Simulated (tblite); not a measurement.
**CH2Br3Nb (Nb(CH2)Br3): IPEA1-xTB**

Aim: the energy difference between two shapes of CH2Br3Nb (Nb(CH2)Br3) at IPEA1-xTB, from 2 runs. 

The calculation is run with tblite 0.8.0.

8 further runs of the same task are left out: 1 that didn't finish, 7 set aside as unsound or not needed.

**1. The structure to begin with**

CH2Br3Nb has 7 atoms, charge 0, and is taken as a singlet. As SMILES, `[CH2]=[Nb]([Br])([Br])[Br]`. Geometry: a GFN2-xTB relaxation, a rough one for these elements and not checked as a minimum.

Bond lengths: Nb1–C2 1.987 Å, Nb1–Br5 2.413 Å, Nb1–Br6 2.414 Å, Nb1–Br7 2.456 Å, C2–H3 1.096 Å, C2–H4 1.097 Å. Angles: C2–Nb1–Br5 107.6°, C2–Nb1–Br6 107.6°, C2–Nb1–Br7 106.2°, Br5–Nb1–Br6 119.8°, Br5–Nb1–Br7 107.6°, Br6–Nb1–Br7 107.4°, Nb1–C2–H3 125.4°, Nb1–C2–H4 125.4°, H3–C2–H4 109.2°.

**2. The charge distribution at IPEA1-xTB**

The input, script.py:

```python
import json
import numpy as np
from tblite.interface import Calculator

symbols = ["Nb", "C", "H", "H", "Br", "Br", "Br"]
numbers = np.array([41, 6, 1, 1, 35, 35, 35])
positions = np.array([  # bohr
    [0.076893, 0.133736, -1.370127],
    [0.033694, 0.049379, 2.382623],
    [-1.461287, 0.832046, 3.584678],
    [1.485911, -0.818327, 3.579292],
    [4.422469, -0.216657, -2.706768],
    [-2.418490, 3.714068, -2.696715],
    [-2.139189, -3.694244, -2.772984],
])

xtb = Calculator("IPEA1-xTB", numbers, positions, charge=0, uhf=0)
xtb.set("verbosity", 0)
xtb.add("bond-orders")
xtb.add("molecular-multipoles")
wfn = xtb.singlepoint()

thr = 0.2
print(f"Total energy: {wfn.get('energy') * 27.211386:.8f} eV")
eps = np.atleast_2d(wfn.get("orbital-energies")) * 27.211386
occ = np.atleast_2d(wfn.get("orbital-occupations"))
filled = occ.sum(axis=0) if eps.shape[0] == 1 else occ[0]
homo = np.nonzero(filled > 0.5)[0].max()
print("  MO   occupation   energy/eV")
for i in range(max(0, homo - 4), min(eps.shape[1], homo + 5)):
    print(f"{i + 1:4d} {filled[i]:10.4f} {eps[0, i]:12.4f}")
mu = wfn.get("dipole") * 2.541746
print(f"|mu|: {np.linalg.norm(mu):.4f} D, components " + " ".join(f"{c:.4f}" for c in mu))
q = wfn.get("charges")
print("atom     charge    atomic energy/Eh")
for i, (s, e) in enumerate(zip(symbols, wfn.get("energies"))):
    print(f"{s:<2}{i + 1:<3} {q[i]:9.4f} {e:14.6f}")
bo = wfn.get("bond-orders")
bo = bo[..., 0] if bo.ndim == 3 else bo
print("Wiberg-Mayer bond orders above {}:".format(thr))
for i in range(len(symbols)):
    for k in range(i):
        if bo[i, k] > thr:
            print(f"  {symbols[k]}{k + 1}-{symbols[i]}{i + 1}  {bo[i, k]:.3f}")
print("traceless quadrupole (xx xy yy xz yz zz, e bohr^2):", np.round(wfn.get("quadrupole"), 4))
out = {k: np.asarray(wfn.get(k)).tolist() for k in ("energy", "gradient", "charges", "dipole", "orbital-energies", "orbital-occupations", "bond-orders", "energies", "quadrupole")}
out.update(symbols=symbols, positions=(positions * 0.529177210903).tolist())
json.dump(out, open("results.json", "w"))
```

The run is started by

```bash
$ python script.py
```

The log of the run:

```text
Total energy: -465.96839944 eV
  MO   occupation   energy/eV
  12     2.0000     -12.3059
  13     2.0000     -12.2445
  14     2.0000     -12.0584
  15     2.0000     -12.0175
  16     2.0000     -10.4853
  17     0.0000      -8.5140
  18     0.0000      -7.8198
  19     0.0000      -7.6530
  20     0.0000      -6.5034
|mu|: 1.0330 D, components 0.5331 0.8794 -0.0970
atom     charge    atomic energy/Eh
Nb1      0.3584      -2.063180
C 2     -0.1475      -2.233078
H 3      0.0381      -0.556929
H 4      0.0381      -0.556917
Br5     -0.0874      -3.903015
Br6     -0.0879      -3.903077
Br7     -0.1118      -3.907826
Wiberg-Mayer bond orders above 0.2:
  Nb1-C2  1.903
  C2-H3  0.924
  C2-H4  0.923
  Nb1-Br5  1.472
  Nb1-Br6  1.469
  Nb1-Br7  1.349
traceless quadrupole (xx xy yy xz yz zz, e bohr^2): [-2.0149 -2.5192 -3.7056 -1.7646 -2.9841  5.7205]
```

Wall time 0.17 s (1 thread of Arm Neoverse V1, shared host).

Atomic charges (e):

```csv
atom,Mulliken
Nb1,+0.358
C2,-0.148
H3,+0.038
H4,+0.038
Br5,-0.087
Br6,-0.088
Br7,-0.112
```

**3. The distorted shape: a single-point energy at IPEA1-xTB**

The input, geom.xyz:

```xyz
7

Nb     0.041078     0.080955    -0.725090
C      0.034247     0.026117     1.245809
H     -0.763772     0.426289     1.868542
H      0.765564    -0.438620     1.892234
Br     2.378491    -0.109218    -1.415141
Br    -1.326109     1.968452    -1.474092
Br    -1.097657    -1.993496    -1.459078
```

The input, calc.py:

```python
# IPEA1-xTB single point with ASE
import json
import numpy as np
from ase.io import read
from tblite.ase import TBLite
from ase.units import Hartree
from ase.units import Debye

system = read("geom.xyz")
start = system.get_positions()

system.calc = TBLite(method="IPEA1-xTB", multiplicity=1)
print(f"Potential energy: {system.get_potential_energy() / Hartree:.6f} Eh")
print(f"Dipole: {np.linalg.norm(system.get_dipole_moment()) / Debye:.4f} D")
print("Charges:", np.round(system.get_charges(), 4))
json.dump(dict(energy=system.get_potential_energy(), forces=system.get_forces().tolist(), dipole=system.get_dipole_moment().tolist(), charges=system.get_charges().tolist(),
               symbols=system.get_chemical_symbols(), start=start.tolist(), final=system.positions.tolist()), open("results.json", "w"))
```

The run is started by

```bash
$ python calc.py
```

The log of the run:

```text
------------------------------------------------------------
  cycle        total energy    energy error   density error
------------------------------------------------------------
      1     -16.13129095192  -1.6228398E+01   8.4545422E-01
      2     -11.64597242778   4.4853185E+00   1.7628790E+00
      3     -16.85768858373  -5.2117162E+00   3.9019811E-01
      4     -16.90575016529  -4.8061582E-02   3.0477847E-01
      5     -17.11688842025  -2.1113825E-01   3.6414889E-02
      6     -17.12090394426  -4.0155240E-03   1.0278941E-02
      7     -17.12104459507  -1.4065081E-04   9.9360551E-03
      8     -17.12118734194  -1.4274687E-04   4.5956625E-03
      9     -17.12124974383  -6.2401882E-05   9.5968154E-04
     10     -17.12125189994  -2.1561112E-06   5.9173189E-04
     11     -17.12125242974  -5.2979894E-07   2.4790826E-04
     12     -17.12125267558  -2.4584218E-07   1.5366099E-05
------------------------------------------------------------

 total:                                   0.007 sec
Potential energy: -17.121253 Eh
Dipole: 1.0305 D
Charges: [ 0.3634 -0.1467  0.04    0.0403 -0.091  -0.0928 -0.1132]
```

It took 0.67 s on 1 thread of Arm Neoverse V1, shared host.

**4. Outcome**

At IPEA1-xTB:

| quantity | value |
| --- | --- |
| first shape: total energy | -17.12402 Eh |
| first shape: dipole moment | 1.03 D |
| first shape: HOMO energy | -10.49 eV |
| first shape: LUMO energy | -8.51 eV |
| first shape: HOMO–LUMO gap | 1.97 eV |
| first shape: largest force on an atom | 1.077 eV/Å |
| distorted shape: total energy | -17.12125 Eh |
| distorted shape: dipole moment | 1.03 D |
| distorted shape: largest force on an atom | 1.833 eV/Å |
| energy change with the atoms displaced | 0.075 eV |

With the atoms displaced the energy rises by 0.08 eV (1.7 kcal/mol). The first shape isn't relaxed at this level, so the change isn't measured from a minimum. The largest force (first shape) is 1.08 eV/Å: the shape isn't a stationary point for this species at this level.
